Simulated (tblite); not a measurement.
# CH15NOSi5: the cost of one run

Programs: PySCF 2.14.0 with density-fitted response routines of our own, and tblite 0.8.0. All values are computed, except where a source is named. Atoms count from 0 throughout.

### 1 The molecule as given

23 atoms, charge 0, multiplicity 1; geometry from: MMFF94s geometry.

Bonds of the start (Å): C6–H18 1.10, C6–H19 1.09, C6–Si7 1.89, N4–C6 1.49, N4–Si5 1.71, O0–H8 0.97, O0–Si1 1.66, Si1–N4 1.73, Si1–Si2 2.36, Si1–Si3 2.37, Si2–H10 1.49, Si2–H11 1.50, Si2–H9 1.48, Si3–H12 1.51, Si3–H13 1.48, Si3–H14 1.49, Si5–H15 1.48, Si5–H16 1.48, Si5–H17 1.47, Si7–H20 1.50, Si7–H21 1.48, Si7–H22 1.50.

### 2 GFN2-xTB relaxation, conformer 1

Job settings and geometry (Å):

```
{"job": {"xc": "GFN2-xTB", "basis": "xTB", "kind": "relax"}, "charge": 0, "multiplicity": 1}
O     -0.599200     0.451100    -1.984900
Si    -0.916000     0.217200    -0.369300
Si    -2.620700    -1.395500    -0.090800
Si    -1.961700     2.171400     0.480100
N      0.629500    -0.272800     0.245400
Si     0.679500    -0.194300     1.951000
C      1.594900    -1.087300    -0.547300
Si     3.050900    -0.079800    -1.206700
H      0.074200     1.114700    -2.194300
H     -2.183600    -2.710300    -0.618000
H     -2.945000    -1.540000     1.351500
H     -3.861600    -0.961500    -0.811400
H     -2.255400     1.981000     1.946100
H     -3.220200     2.429600    -0.250800
H     -1.040000     3.325800     0.314200
H      2.013100    -0.679400     2.388500
H     -0.371200    -1.062500     2.514900
H      0.514300     1.207000     2.380100
H      1.990200    -1.912500     0.069000
H      1.104300    -1.575200    -1.388200
H      2.539100     1.026900    -2.072300
H      3.946100    -0.947300    -2.013300
H      3.834000     0.520900    -0.083300
```

Command:

```
$ OMP_NUM_THREADS=1 python ens_run.py task.json out
```

The driver reads the study from task.json and runs its stages one after another.

**Question.** How long does this first job take on 1 thread of Arm Neoverse N1, shared host?

About 7.5 s.
